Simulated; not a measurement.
# Zr3TiC4: what a guessed cell relaxes into, part 2 of 2

Aim: relax a trial structure of Zr3TiC4 and see where it ends.

DFT PBE, scalar-relativistic, plane waves, PAW. The steps go on from the part before.

## (4) Spin check on a coarse mesh

Input file input.yaml:

```yaml
crystal:
  lattice:
    - [4.6313394084, 0.0, 0.0]
    - [0.0, 4.6313394084, 0.0]
    - [0.0, 0.0, 4.6313394084]
  atoms:
    - { symbol: Zr, position: [0.0, 0.0, 0.5], spin: 1.0 }
    - { symbol: Zr, position: [0.5, 0.0, 0.0], spin: 1.0 }
    - { symbol: Zr, position: [0.0, 0.5, 0.0], spin: 1.0 }
    - { symbol: Ti, position: [0.5, 0.5, 0.5], spin: 1.0 }
    - { symbol: C, position: [0.5, 0.5, 0.0] }
    - { symbol: C, position: [0.0, 0.5, 0.5] }
    - { symbol: C, position: [0.5, 0.0, 0.5] }
    - { symbol: C, position: [0.0, 0.0, 0.0] }
basis:
  ecutwfc: 420
kpoints:
  mp_grid: { grid: [4, 4, 4] }
hamiltonian:
  xc: pbe
scf:
  occupations: { method: gaussian, width: 0.1 }
  lower_state_search: "off"
output:
  forces: true
  stress: true
  eigenvalues: true
  populations: true
magnetization:
  spin_polarized: true
```

Command:

```sh
> dft run input.yaml --threads 1 --pin off --max-ram 2560MiB --backend cpu --events-out ev --progress --plain --runs-dir out
```

The program printed, cut to the lines that bear on the results:

```text
[...]
SCF converged after 16 iterations
Magnetization: -0.0000 μB (32.0000 up, 32.0000 down)
Absolute magnetization: 0.0000 μB (∫|ρ↑−ρ↓|, with the PAW one-centre terms)
Spin contamination: 0.0000 ħ² per cell (⟨S²⟩ above its minimum at these occupations)
[...]
Free energy (F): -16061.340142 eV
[...]
E sigma→0 (E₀):  -16061.332175 eV
Entropy (-TS):   -0.015935 eV (-1.992 meV/atom)
Fermi energy:    14.552959 eV
[...]
--- Forces (eV/Å), atoms counted from 1 ---
  atom   1  Zr     0.00000000     0.00000000     0.00000000
  atom   2  Zr    -0.00000000    -0.00000000    -0.00000000
  atom   3  Zr     0.00000000     0.00000000     0.00000000
  atom   4  Ti     0.00000000     0.00000000    -0.00000000
  atom   5  C     -0.00000000    -0.00000000     0.00000000
  atom   6  C      0.00000000    -0.00000000     0.00000000
  atom   7  C     -0.00000000    -0.00000000     0.00000000
  atom   8  C     -0.00000000     0.00000000     0.00000000
[...]
--- Stress (GPa, compression-positive) ---
       -0.174972      -0.000000       0.000000
       -0.000000      -0.174972       0.000000
        0.000000       0.000000      -0.174972
  P = ⅓ Tr σ = -0.1750 GPa (-1.750 kbar)
--- Band table (eV; the first three rows and the last of 20) ---
[...]
--- Löwdin populations: 8 sites ---
  site symbol       q [e]    m [muB]
     0     Zr     11.2663     0.0000
     1     Zr     11.2663     0.0000
     2     Zr     11.2663     0.0000
     3     Ti     11.0547    -0.0000
     4      C      4.7481     0.0000
     5      C      4.7481     0.0000
     6      C      4.7481     0.0000
     7      C      4.7190    -0.0000
  spilling = 0.002860 (of n_electrons = 64.000000)
```

Wall time 8.2 s (1 thread of Arm Neoverse V2, shared host); peak memory 0.42 GiB.

By site:

```tsv
atom	Löwdin electrons
Zr1	11.27
Zr2	11.27
Zr3	11.27
Ti4	11.05
C5	4.75
C6	4.75
C7	4.75
C8	4.72
```

The Löwdin counts miss 0.18 of the 64 electrons, which the atomic orbitals do not span, so they are no charges.

The same cell is solved with trial moments on Ti and Zr. The largest site moment that stays is 0.00 μB and the cell's total 0.00 μB. The workflow keeps spin only above 0.25 μB on a site, so the next run goes without spin.

## (5) Relaxation on the finer mesh

The end of the coarse run is made exact in the group found at a tolerance of 0.06 Å and reduced to its primitive cell.

Input file input.yaml:

```yaml
crystal:
  lattice:
    - [4.6313394084, 0.0, 0.0]
    - [0.0, 4.6313394084, 0.0]
    - [0.0, 0.0, 4.6313394084]
  atoms:
    - { symbol: Zr, position: [0.0, 0.0, 0.5] }
    - { symbol: Zr, position: [0.5, 0.0, 0.0] }
    - { symbol: Zr, position: [0.0, 0.5, 0.0] }
    - { symbol: Ti, position: [0.5, 0.5, 0.5] }
    - { symbol: C, position: [0.5, 0.5, 0.0] }
    - { symbol: C, position: [0.0, 0.5, 0.5] }
    - { symbol: C, position: [0.5, 0.0, 0.5] }
    - { symbol: C, position: [0.0, 0.0, 0.0] }
basis:
  ecutwfc: 420
kpoints:
  mp_grid: { grid: [8, 8, 8] }
hamiltonian:
  xc: pbe
scf:
  occupations: { method: gaussian, width: 0.1 }
output:
  forces: true
  stress: true
  eigenvalues: true
relax:
  adjacent_minimum: "off"
  f_tol: 0.01
  max_steps: 80
  cell: { stress_tol: 0.05 }
```

Command:

```sh
> dft run input.yaml --threads 1 --pin off --max-ram 2560MiB --backend cpu --events-out ev --progress --plain --runs-dir out
```

The program printed, cut to the lines that bear on the results:

```text
Warning: RAYON_NUM_THREADS=1 ignored (pool sized by the plan → 1); use --threads N
[...]
[... 5 set-up lines as earlier in the session ...]
[...]
Crystal: 8 atoms, lattice volume = 99.339 Å³
Basis set: ecut = 420 eV, 1935 PW (Γ), exchange–correlation on 64×64×64 points (8 copies of the dense FFT grid, shifted against one another)
Bands: 40, of which v1, the nominal top of the filled ones, is band 32 counted from 1 (31 counted from 0)
[... 1 set-up line as earlier in the session ...]
Space group: Pm-3m (ITA 221), of the structure as read, at distance tolerance 4.6e-5 Å
k-points: 35 of 512
[...]
  atom   8  C     -0.00000000     0.00000000     0.00000000
[...]
--- Stress (GPa, compression-positive) ---
       -0.020291       0.000000       0.000000
        0.000000      -0.020291       0.000000
        0.000000       0.000000      -0.020291
  P = ⅓ Tr σ = -0.0203 GPa (-0.203 kbar)
--- Band table (eV; the first three rows and the last of 35) ---
[...]
--- Relaxed structure (1 steps of the walk, 1 accepted, 1 SCFs on fresh bases) ---
  F+E_penalty+E_count = -16061.24631807 eV   max|allowed force component| = 7.057e-29 eV/Å   (the final SCF, on the basis selected at the relaxed cell)
  cell:  # Å, volume = 99.3390 Å³
    - [4.6313394084, 0.0, 0.0]
    - [0.0, 4.6313394084, 0.0]
    - [0.0, 0.0, 4.6313394084]
  atoms:
    - { symbol: Zr, position: [0.0, 0.0, 0.5] }
    - { symbol: Zr, position: [0.5, 0.0, 0.0] }
    - { symbol: Zr, position: [0.0, 0.5, 0.0] }
    - { symbol: Ti, position: [0.5, 0.5, 0.5] }
    - { symbol: C, position: [0.5, 0.5, 0.0] }
    - { symbol: C, position: [0.0, 0.5, 0.5] }
    - { symbol: C, position: [0.5, 0.0, 0.5] }
    - { symbol: C, position: [0.0, 0.0, 0.0] }
```

Wall time 13 s (1 thread of Arm Neoverse V2, shared host); peak memory 0.43 GiB.

Step by step:

```
step  energy from step 1 (eV/cell)  largest force component (eV/Å)  pressure (GPa)  volume (Å³)
   1                        0.0000                          0.0000           -0.02        99.34
   2                        0.0000                          0.0000           -0.02        99.34
```

Step 1 is the start. Step 2 repeats the geometry before it on a plane-wave basis chosen anew for that cell, so its energy need not be comparable with the rows above.

|  | before | after | change |
| --- | --- | --- | --- |
| a (Å) | 4.631 | 4.631 | 0.0 % |
| b (Å) | 4.631 | 4.631 | 0.0 % |
| c (Å) | 4.631 | 4.631 | 0.0 % |
| volume (Å³/atom) | 12.42 | 12.42 | 0.0 % |
| shortest distance (Å) | 2.316 | 2.316 | 0.0 % |
| space group (0.01 Å) | Pm-3m | Pm-3m | same |

The run keeps the 48 symmetry operations of the start, so it could not have lowered the symmetry.

## (6) Variant: occupations.method fermi_dirac, occupations.width 0.05, chi_scale 0.1

input.yaml: that of step 5 with these lines changed.

```diff
@@ -21,11 +21,7 @@
 scf:
-  occupations: { method: gaussian, width: 0.1 }
+  occupations: { method: fermi_dirac, width: 0.05 }
+  initial_density: { chi_scale: 0.1 }
 output:
   forces: true
+  eigenvalues: true
   stress: true
-  eigenvalues: true
-relax:
-  adjacent_minimum: "off"
-  f_tol: 0.01
-  max_steps: 80
-  cell: { stress_tol: 0.05 }
```

Command:

```sh
> dft run input.yaml --threads 1 --pin off --max-ram 2560MiB --backend cpu --events-out ev --progress --plain --runs-dir out
```

The program printed, cut to the lines that bear on the results:

```text
Warning: RAYON_NUM_THREADS=1 ignored (pool sized by the plan → 1); use --threads N
[...]
[... 5 set-up lines as earlier in the session ...]
[...]
Crystal: 8 atoms, lattice volume = 99.339 Å³
Basis set: ecut = 420 eV, 1935 PW (Γ), exchange–correlation on 64×64×64 points (8 copies of the dense FFT grid, shifted against one another)
Bands: 40, of which v1, the nominal top of the filled ones, is band 32 counted from 1 (31 counted from 0)
[... 2 set-up lines as earlier in the session ...]
k-points: 35 of 512
[...]
SCF converged after 8 iterations
Free energy (F): -16061.247787 eV
[...]
E sigma→0 (E₀):  -16061.243994 eV
Entropy (-TS):   -0.007585 eV (-0.948 meV/atom)
Fermi energy:    14.618974 eV
[...]
--- Forces (eV/Å), atoms counted from 1 ---
  atom   1  Zr     0.00000000     0.00000000     0.00000000
  atom   2  Zr    -0.00000000    -0.00000000     0.00000000
  atom   3  Zr     0.00000000     0.00000000     0.00000000
  atom   4  Ti     0.00000000     0.00000000     0.00000000
  atom   5  C      0.00000000    -0.00000000    -0.00000000
  atom   6  C      0.00000000     0.00000000     0.00000000
  atom   7  C      0.00000000    -0.00000000     0.00000000
  atom   8  C     -0.00000000    -0.00000000    -0.00000000
[...]
--- Stress (GPa, compression-positive) ---
       -0.019287       0.000000      -0.000000
       -0.000000      -0.019287       0.000000
        0.000000       0.000000      -0.019287
  P = ⅓ Tr σ = -0.0193 GPa (-0.193 kbar)
--- Band table (eV; the first three rows and the last of 35) ---
[...]
```

It took 6.8 s on 1 thread of Arm Neoverse V2, shared host; peak memory 0.41 GiB.

```tsv
run	ending	energy change	pressure (GPa)	gap (eV)	force (eV/Å)	cycles	time
step 5	converged	0	0.0	0.00	0.00	-	13 s
variant	converged	0.0 meV/atom (σ→0)	0.0	0.00	0.00	8	6.8 s
```

Changing the smearing and start hardly moves the energy: 0.0 meV/atom.

## (7) What came out

The summary covers parts 1 to 2. Changes of volume or cell count from the first structure of part 1.

```
                              quantity                                                                      value
symmetry at the end (tolerance 0.05 Å)                                                space group Pm-3m (No. 221)
                     conventional cell  a = 4.631 Å, b = 4.631 Å, c = 4.631 Å, α = 90.00°, β = 90.00°, γ = 90.00°
                                volume                                                              12.42 Å³/atom
              energy over the elements                                                              -0.79 eV/atom
                       gap on the mesh                                                               none (metal)
```

**Reading.** The space group Pm-3m (No. 221) is kept, and the volume per atom shrinks by 14.6 % from the first guess. It lies below the elements, which doesn't yet make it stable: competing phases were not computed in this session. No finished test with a distortion of lower symmetry is shown, so the end may be a saddle point. Other magnetic orders were not searched.
